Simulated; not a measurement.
# LuScP2 (ordered alloy on rocksalt lattice): testing the settings of Wannier runs

Aim: run 2 Wannier inputs for LuScP2 (ordered alloy on rocksalt lattice) as typed, and read from each log whether it ends well.

Computed with an electronic-structure code (plane waves, PAW; the settings change from run to run, as each input shows, unless a step's input says otherwise).

4 further runs of the same task are left out: 4 that didn't finish.

## Step 1: The structure to begin with

The structure is trigonal, space group R-3m (No. 166). Conventional cell: a = 3.835 Å, b = 3.835 Å, c = 18.753 Å, α = 90.00°, β = 90.00°, γ = 120.00°. Sc (site symmetry -3m) has 6 P at 2.68 Å as nearest neighbours. Lu (site symmetry -3m) has 6 P at 2.74 Å as nearest neighbours. P (site symmetry 3m) is surrounded by 3 Sc at 2.68 Å and 3 Lu at 2.74 Å.

Coordinates:

```cif
data_structure
_symmetry_space_group_name_H-M 'R-3m:H'
_symmetry_Int_Tables_number 166
_cell_length_a 3.8345
_cell_length_b 3.8345
_cell_length_c 18.7532
_cell_angle_alpha 90.000
_cell_angle_beta 90.000
_cell_angle_gamma 120.000
_cell_volume 238.80
loop_
_atom_site_label
_atom_site_type_symbol
_atom_site_symmetry_multiplicity
_atom_site_Wyckoff_symbol
_atom_site_fract_x
_atom_site_fract_y
_atom_site_fract_z
_atom_site_occupancy
Sc1 Sc 3 a 0.00000 0.00000 0.00000 1
Lu1 Lu 3 b 0.66667 0.33333 0.83333 1
P1 P 6 c 0.33333 0.66667 0.91946 1
```

Cell and atoms come from an earlier r2SCAN relaxation. No run includes spin-orbit coupling, which matters for Lu.

## Step 2: Try 1

The input, input.yaml:

```yaml
crystal:
  lattice:
    - [1.9172658547, 1.1069339572, 6.2510727838]
    - [-1.9172658547, 1.1069339572, 6.2510727838]
    - [0.0, -2.2138679147, 6.2510727838]
  atoms:
    - { symbol: Sc, position: [1.0, 0.0, 0.0] }
    - { symbol: Lu, position: [0.5, 0.5, 0.5] }
    - { symbol: P, position: [0.252794275, 0.252794275, 0.252794275] }
    - { symbol: P, position: [0.747205725, 0.747205725, 0.747205725] }
kpoints:
  mp_grid: { grid: [6, 6, 6] }
  band_path:
    path:
      - [[0.0, 0.0, 0.0], [0.5, 0.5, 0.5], [0.8124286761144, 0.1875713238856, 0.5]]
      - [[0.5, -0.1875713238856, 0.1875713238856], [0.5, 1.127153130063e-16, 3.209374743972e-17], [0.0, 0.0, 0.0], [0.3437856619428, -0.3437856619428, -1.628870537831e-17]]
      - [[0.6562143380572, 2.541130712452e-17, 0.3437856619428], [0.5, 3.087036682374e-17, 0.5], [0.0, 0.0, 0.0]]
    npoints: 10
hamiltonian:
  xc: r2scan
scf:
  occupations: { method: fermi_dirac, width: 0.02 }
  n_extra_bands: 16
output:
  forces: false
  stress: false
  eigenvalues: true
  wannier:
    kmesh: [6, 6, 6]
    projections:
      - { species: Sc, l: d, shell: 3 }
      - { species: Lu, l: d, shell: 5 }
      - { species: P, l: p, shell: 3 }
    minimise: true
    write_hr: true
    conv_tol: 1.0e-08
    max_iter: 3000
    disentanglement: { window: [1.83, 20.83], frozen_window: [5.83, 12.83] }
```

Launch:

```console
$ dft run input.yaml --threads 4 --pin off --max-ram 3686MiB --backend cpu --events-out ev --progress --plain --runs-dir out
```

The log of the run:

```text
Warning: RAYON_NUM_THREADS=4 ignored (pool sized by the plan → 4); use --threads N
basis.fft_grid_basis auto: the FFT boxes are laid along the combinations [[1, 0, -1], [0, 1, -1], [0, 0, 1]] of the cell's own vectors, 3.835, 3.835 and 6.632 Å long. The dense box has 30×30×50 points. Along the cell's own vectors, as sized, it would have 50×50×50, 2.78 times as many. Of the 12 symmetry operations that the crystal satisfies within crystal.symmetry.tolerance (time reversal apart; of a slab, those that keep its plane) the dense box along the cell's own vectors carries 12, and the one as laid loses 8 of those. basis.fft_grid_basis: typed keeps the cell's own vectors: state it where this run's energies or levels are differenced outside the engine with another run's, or held beside a run that keeps those vectors.
Lu: projections on atomic orbitals take those of the free atom [Kr 4d10] 4f14 5s2 5p6 5d1 6s2, of charge +0.00 (hamiltonian.pseudopotentials.projection_atoms); the dataset's partial waves leave at most 5.1e-5 of an orbital's norm unspanned inside its sphere
scf.n_extra_bands = 16 over 23 filled bands (N_el = 46.0): the run solves 39 bands
Engine: dft, aarch64-unknown-linux-gnu
Pseudopotentials: kind: paw
Pseudopotential: Sc, paw, valence charge 11, recommended cutoff 500 eV (meta_gga), Sc.paw
Pseudopotential: Lu, paw, valence charge 25, recommended cutoff 500 eV (meta_gga), Lu.paw
Pseudopotential: P, paw, valence charge 5, recommended cutoff 500 eV (meta_gga), P.paw
Functional definition: r2SCAN
  parameter k0 = 0.174
  parameter k1 = 0.065
  parameter a1 = 4.9479
  exchange = r2scan_x(k0 = k0, k1 = k1, a1 = a1)
  correlation = r2scan_c
Crystal: 4 atoms, lattice volume = 79.599 Å³
Basis set: ecut = 500 eV, 1973 PW (Γ), FFT grids on a1−a3, a2−a3, a3, exchange–correlation on 120×120×200 points (64 copies of the dense FFT grid, shifted against one another)
Bands: 39, of which v1, the nominal top of the filled ones, is band 23 counted from 1 (22 counted from 0)
Symmetry: 12 space group operations
Space group: R-3m (ITA 166), of the structure as read, at distance tolerance 4.3e-5 Å
k-points: 32 of 216
Non-local potential: Sc, projectors of the file, l = 0: 3, l = 1: 2, l = 2: 3, l = 3: 1
Non-local potential: Lu, projectors of the file, l = 0: 3, l = 1: 2, l = 2: 2, l = 3: 3
Non-local potential: P, projectors of the file, l = 0: 2, l = 1: 2, l = 2: 2
PAW form: soft (Blöchl's): semilocal exchange-correlation on the pseudo side does not see the compensation charge
PAW frozen core: Sc, regenerated for the run's functional (the file was generated under x = pbe(κ = 0.804, μ = 0.2195149727645171), c = pbe(β = 0.06672455060314922))
PAW frozen core: Lu, regenerated for the run's functional (the file was generated under x = pbe(κ = 0.804, μ = 0.2195149727645171), c = pbe(β = 0.06672455060314922))
PAW frozen core: P, regenerated for the run's functional (the file was generated under x = pbe(κ = 0.804, μ = 0.2195149727645171), c = pbe(β = 0.06672455060314922))
PAW one-centre angular grid: Sc, 590 points (default); XC on 160 Gauss nodes
PAW one-centre angular grid: Lu, 974 points (default); XC on 160 Gauss nodes
PAW one-centre angular grid: P, 302 points (default); XC on 160 Gauss nodes
Initial density: superposition of atomic densities (neutral atoms: chi_scale 0, normalization atom), corrected by the library's trained network
Initial wavefunctions: pseudopotential atomic-orbital guess
Functional: x = r2scan, c = r2scan; τ floored in thin density (d = 2e-4 eV/Å³)
SCF iter   1: F=—  HF=-18409.553873 eV  |F-HF|=—  |Δ(HF+E_count)|=         —  Δρ=9.86e-3  dr2=8.83e-2  dr2_τ=3.66e-2  ethr=1.77e-3  ⟨swp⟩=6.7  Hψ=5858  notcnv=0  defer=20
preconditioner: auto → Resta (q_TF=auto, 2.490 Å⁻¹)  ε∞=5.5  [insulator: Δε(μ)=0.102 eV  Ē_g=10.716 eV  σ=0.020 eV  W_gap=0.65  n_scr=22 (ndim 8)  ℏωp=22.8 eV  f_vac=0.000  D(μ)=0.65/eV (n_scr^D=2)  ε∞_Penn≈5.5]
SCF iter   2: F=—  HF=-18409.617790 eV  |F-HF|=—  |Δ(HF+E_count)|=   6.39e-2  Δρ=5.68e-3  dr2=2.38e-2  dr2_τ=3.90e-3  ethr=1.92e-4  ⟨swp⟩=3.0  Hψ=2694  notcnv=0  defer=272
SCF iter   3: F=—  HF=-18409.605217 eV  |F-HF|=—  |Δ(HF+E_count)|=   1.26e-2  Δρ=3.06e-3  dr2=6.75e-3  dr2_τ=2.78e-4  ethr=5.17e-5  ⟨swp⟩=2.5  Hψ=2064  notcnv=0  defer=272
SCF iter   4: F=—  HF=-18409.605725 eV  |F-HF|=—  |Δ(HF+E_count)|=   5.07e-4  Δρ=1.13e-3  dr2=7.26e-4  dr2_τ=7.78e-5  ethr=1.47e-5  ⟨swp⟩=2.9  Hψ=2374  notcnv=0  defer=272
SCF iter   5: F=—  HF=-18409.606039 eV  |F-HF|=—  |Δ(HF+E_count)|=   3.14e-4  Δρ=2.62e-4  dr2=4.23e-5  dr2_τ=1.78e-6  ethr=1.58e-6  ⟨swp⟩=2.2  Hψ=1459  notcnv=0  defer=272
SCF iter   6: F=—  HF=-18409.606077 eV  |F-HF|=—  |Δ(HF+E_count)|=   3.86e-5  Δρ=4.68e-5  dr2=1.50e-6  dr2_τ=8.25e-8  ethr=9.20e-8  ⟨swp⟩=2.0  Hψ=1454  notcnv=0  defer=272
SCF iter   7: F=-18409.606079 eV  HF=-18409.606079 eV  |F-HF|=6.68e-8  |Δ(HF+E_count)|=   1.90e-6  Δρ=7.93e-6  dr2=7.28e-8  dr2_τ=2.97e-9  ethr=2.17e-10  ⟨swp⟩=8.5  Hψ=6465  notcnv=0
SCF 1 converged in 7 iterations: F = -18409.606079 eV  dr2 = 7.28e-8
NSCF: frozen V_eff on 73 k-points
NSCF: frozen V_eff on 35 k-points
WARN: eigensolver did not converge (k=15): 1 band(s) unlocked after 20 sweeps at ethr=1.36e-12 eV (storage-precision floor; scheduled 1.00e-12 eV) (lowest unlocked band 38, counted from 0; max residual 1.22e-4 eV among the unlocked bands, 1.22e-4 eV over every band; other slots of this pass that fall short are told together in one closing line; warning suppressed until the next SCF loop or pass starts)
the Wannier pass solved 35 of the 216 points of its mesh, and has the states at the others by symmetry: states obtained by the crystal's operations at points that were solved too leave a residual of 4.23e-13 eV (read by the count's bands and the next), within 8.33e-6 eV
NSCF: frozen V_eff on 35 k-points
the Wannier pass solved 35 of the 216 points of its mesh, and has the states at the others by symmetry: states obtained by the crystal's operations at points that were solved too leave a residual of 5.04e-13 eV (read by the count's bands and the next), within 8.33e-6 eV
SCF converged after 7 iterations
Free energy (F): -18409.606079 eV
Harris-Foulkes:  -18409.606079 eV  (|F-HF|=6.68e-8)
Internal energy: -18409.605298 eV  (E = F + TS)
E sigma→0 (E₀):  -18409.605689 eV
Entropy (-TS):   -0.000781 eV (-0.195 meV/atom)
Fermi energy:    11.187615 eV
--- Per-component energies (eV) ---
  E_band       = -175.306009
  E_kinetic    = 825.050291
  E_local      = -8589.198498  (includes V_loc(G=0)·N_el)
  E_nonlocal   = 715.621430
  E_hartree    = 3592.309227
  E_xc         = -436.150014
  E_vxc        = -569.575153  (∫ρ·V_xc dr)
  E_paw        = -9498.152051  (= ΣΔE_a)
  E_vpaw       = 227.375495  (= ΣTr[D̂ρ^β])
  E_aug_tail   = 0.000020  (compensation charges beyond the density's cutoff)
  E_vtau       = 30.812353  (kinetic-family band-sum trace: ∫τ·v_τ [+ j·A + Jᵃ·Aᵃ] dr)
  E_ewald      = -5019.343050
  E_core_change = 0.257347  (= ΣΔE_core)
  E_smearing   = -0.000781  (= −TS)
  E_closure    = -0.000000  (closes the sum)
  Σ components = -18409.606079   (vs F -18409.606079, Δ=0.00e0)
--- Band table (eV; the first three rows and the last of 32) ---
  k-point 0: bands = ["-46.1105", "-40.3441", "-17.9982", "-17.9498", "-17.9498", "-16.2092", "-16.1078", "-16.1078", "-0.4754", "1.5585", "6.0707", "6.6710", "6.6710", "6.6768", "6.7108", "6.7263", "6.7263", "6.7508", "8.9699", "8.9699", "11.7990", "11.7990", "11.8317", "12.6573", "12.6573", "12.6913", "13.1796", "13.1796", "15.3699", "15.3699", "15.6454", "15.7729", "17.0967", "18.8181", "18.8181", "19.2278", "19.2278", "21.1687", "23.7666"]
  k-point 1: bands = ["-46.1092", "-40.3428", "-17.9937", "-17.9690", "-17.9542", "-16.2018", "-16.1497", "-16.1173", "-0.1297", "1.5146", "6.4756", "6.6651", "6.6787", "6.6867", "6.7129", "6.7244", "6.7363", "6.7600", "8.6862", "9.0683", "9.7761", "10.7068", "10.8262", "12.5974", "13.3160", "13.6251", "13.9576", "14.5188", "14.8774", "15.4090", "15.4344", "17.0076", "17.4978", "18.0492", "18.5356", "20.3345", "20.7426", "21.6797", "22.4405"]
  k-point 2: bands = ["-46.1068", "-40.3401", "-18.0073", "-17.9846", "-17.9630", "-16.2323", "-16.1862", "-16.1362", "0.6769", "1.4850", "6.6450", "6.6754", "6.6888", "6.7115", "6.7141", "6.7213", "6.7253", "7.3783", "7.8524", "8.1194", "9.2465", "9.5091", "9.9595", "12.5696", "13.6661", "13.9840", "14.4920", "14.7721", "15.0844", "16.3209", "16.4267", "17.2470", "17.3578", "18.6630", "19.4904", "20.1098", "20.9939", "21.7454", "22.2448"]
  k-point 31: bands = ["-46.1105", "-40.3441", "-17.9956", "-17.9498", "-17.9498", "-16.2136", "-16.1079", "-16.1079", "0.3060", "0.3929", "6.5844", "6.6626", "6.6626", "6.7041", "6.7251", "6.7251", "6.7508", "8.3681", "8.6353", "9.8197", "9.8197", "9.9002", "9.9002", "13.2037", "13.2037", "13.4964", "14.0342", "14.3043", "14.3043", "15.5786", "15.5786", "16.7843", "16.7843", "18.4778", "18.9031", "21.3647", "21.3647", "21.4391", "21.9443"]
Error: a combination of the trial orbitals is all but absent from the optimal subspace at ik = 0: its weight there is 3.6e-15 of the largest combination's or less, which the computation cannot tell from zero, so that the projections give no starting gauge (the trial orbitals are those of output.wannier.projections, and ik = 0 is k-point 1 of the .win and .amn files); move output.wannier.disentanglement.frozen_window, whose bands are always kept in the subspace
```

Wall time 21 s (4 threads of Arm Neoverse V2, shared host); peak memory 0.85 GiB.

What is wrong: It ended in an error. Some combination of the trial orbitals has almost no weight, at one k point, in the states chosen from the window. Cure: choose trial orbitals that match the bands, or move the windows as the message advises.

(Part 1 of 2 ends here.)
